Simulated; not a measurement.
# An O vacancy in perovskite NaTaO3, 39 atoms, charge +2

Aim: the barrier for an atom's jump, from a relaxed start and a climbing-image band; single points by other levels frame it (PBEsol and HSE06).

All numbers are computed with an electronic-structure code (PAW, plane waves).

## 1. Starting point

39 atoms (8 Na, 8 Ta, 23 O); a = 7.890 Å, b = 7.890 Å, c = 7.890 Å, α = 90.00°, β = 90.00°, γ = 90.00°. All atoms were shaken off their sites by about 0.02 Å along each axis. Defect site 1: (0.250, 0.250, 0.500).

Plan of the steps: (2) PBEsol relaxation at the single k point (¼, ¼, ¼), on 1 × NVIDIA GB200 with 8 threads of Arm Neoverse-V2; (3) HSE06 single point at the single k point (¼, ¼, ¼), on 1 × NVIDIA GB200 with 8 threads of Arm Neoverse-V2; (4) PBEsol band at the single k point (¼, ¼, ¼), on 1 × NVIDIA GB200 with 8 threads of Arm Neoverse-V2; (5) HSE06 single point at the single k point (¼, ¼, ¼), on 1 × NVIDIA GB200 with 8 threads of Arm Neoverse-V2.

## 2. PBEsol relaxation in the fixed cell

Input file in.yaml:

```yaml
crystal:
  lattice:
    - [7.890212, 0.000000, 0.000000]
    - [0.000000, 7.890212, 0.000000]
    - [0.000000, 0.000000, 7.890212]
  atoms:
    - { symbol: Na, position: [0.998713, 0.996572, 0.998510] }
    - { symbol: Na, position: [0.001404, 0.000686, 0.498106] }
    - { symbol: Na, position: [0.998981, 0.498661, 0.001635] }
    - { symbol: Na, position: [0.995369, 0.505461, 0.501983] }
    - { symbol: Na, position: [0.499616, 0.996907, 0.999329] }
    - { symbol: Na, position: [0.500743, 0.997479, 0.498700] }
    - { symbol: Na, position: [0.504697, 0.500950, 0.000677] }
    - { symbol: Na, position: [0.500888, 0.502031, 0.493225] }
    - { symbol: Ta, position: [0.245474, 0.250366, 0.249622] }
    - { symbol: Ta, position: [0.252744, 0.250800, 0.745090] }
    - { symbol: Ta, position: [0.252522, 0.752494, 0.256838] }
    - { symbol: Ta, position: [0.248318, 0.754295, 0.748544] }
    - { symbol: Ta, position: [0.748750, 0.251258, 0.254101] }
    - { symbol: Ta, position: [0.747905, 0.249482, 0.750562] }
    - { symbol: Ta, position: [0.745626, 0.750767, 0.245935] }
    - { symbol: Ta, position: [0.750347, 0.750876, 0.751326] }
    - { symbol: O, position: [0.243024, 0.248585, 0.999527] }
    - { symbol: O, position: [0.248148, 0.748041, 0.004481] }
    - { symbol: O, position: [0.249500, 0.749178, 0.502473] }
    - { symbol: O, position: [0.746742, 0.250430, 0.001646] }
    - { symbol: O, position: [0.749549, 0.246822, 0.498418] }
    - { symbol: O, position: [0.754638, 0.749384, 0.999757] }
    - { symbol: O, position: [0.751740, 0.750789, 0.501476] }
    - { symbol: O, position: [0.001992, 0.250940, 0.245897] }
    - { symbol: O, position: [0.999388, 0.249390, 0.746661] }
    - { symbol: O, position: [0.000576, 0.754611, 0.250842] }
    - { symbol: O, position: [0.997485, 0.749521, 0.750797] }
    - { symbol: O, position: [0.500785, 0.248702, 0.249542] }
    - { symbol: O, position: [0.500365, 0.250672, 0.748277] }
    - { symbol: O, position: [0.502950, 0.750690, 0.250255] }
    - { symbol: O, position: [0.504859, 0.752631, 0.752173] }
    - { symbol: O, position: [0.250948, 0.001853, 0.250986] }
    - { symbol: O, position: [0.250791, 0.003949, 0.745464] }
    - { symbol: O, position: [0.248166, 0.505239, 0.247817] }
    - { symbol: O, position: [0.249521, 0.493721, 0.749624] }
    - { symbol: O, position: [0.752604, 0.000265, 0.248769] }
    - { symbol: O, position: [0.744603, 0.998309, 0.747887] }
    - { symbol: O, position: [0.747432, 0.503003, 0.251403] }
    - { symbol: O, position: [0.749876, 0.499684, 0.750810] }
  symmetry: { detect: false }
kpoints:
  mp_grid: { grid: [1, 1, 1], shift: [0.25, 0.25, 0.25] }
hamiltonian:
  xc: pbesol
total_charge: 2
scf:
  occupations: { method: fermi_dirac, width: 0.01 }
relax:
  f_tol: 0.03
  max_steps: 80
  escape_saddle: false
  adjacent_minimum: "off"
output:
  forces: true
  eigenvalues: true
  populations: true
  charged_corrections: { epsilon: 50 }
```

Launch:

```sh
> dft run in.yaml --threads 8 --pin off --max-ram 118750MiB --runs-dir r --events-out ev --progress --plain --backend cuda --devices 0, --max-vram 170GiB
```

After this run come: Single point with HSE06; Nudged elastic band for the jump; Single point with HSE06.

What does the calculation give? Wanted: for each run, top filled to lowest empty.

As calculated:

| level | time | top filled to lowest empty (eV) |
| --- | --- | --- |
| PBEsol, relaxation | 4.8 s (GPU) | 2.87 |
| HSE06 | 6.8 s (GPU) | 4.32 |
| HSE06, at the band's top | 6.7 s (GPU) | 4.76 |

| quantity | value |
| --- | --- |
| relaxation | 11 recorded steps, 2.70 eV gained |
| largest shift | 0.50 Å (O17) |
| barrier forwards, backwards | 0.34, 0.34 eV |
| jump | O by 2.53 Å |
| band iterations | 22 |
| top less start by HSE06 | 0.31 eV |

The relaxation lowers the energy by 2.70 eV; the largest shift is 0.50 Å (O17). The PBEsol barrier is 0.34 eV forwards and 0.34 eV back, about 13 times kT at 300 K, without charge corrections. The cell's size and k points aren't converged for it. The program's check left the order of the top open. On the same two geometries HSE06 gives 0.31 eV. At the same k points, PBEsol gives a spacing 1.45 eV smaller than the 4.32 eV of HSE06. In a defect cell this spacing can involve defect levels, so it need not be the gap.
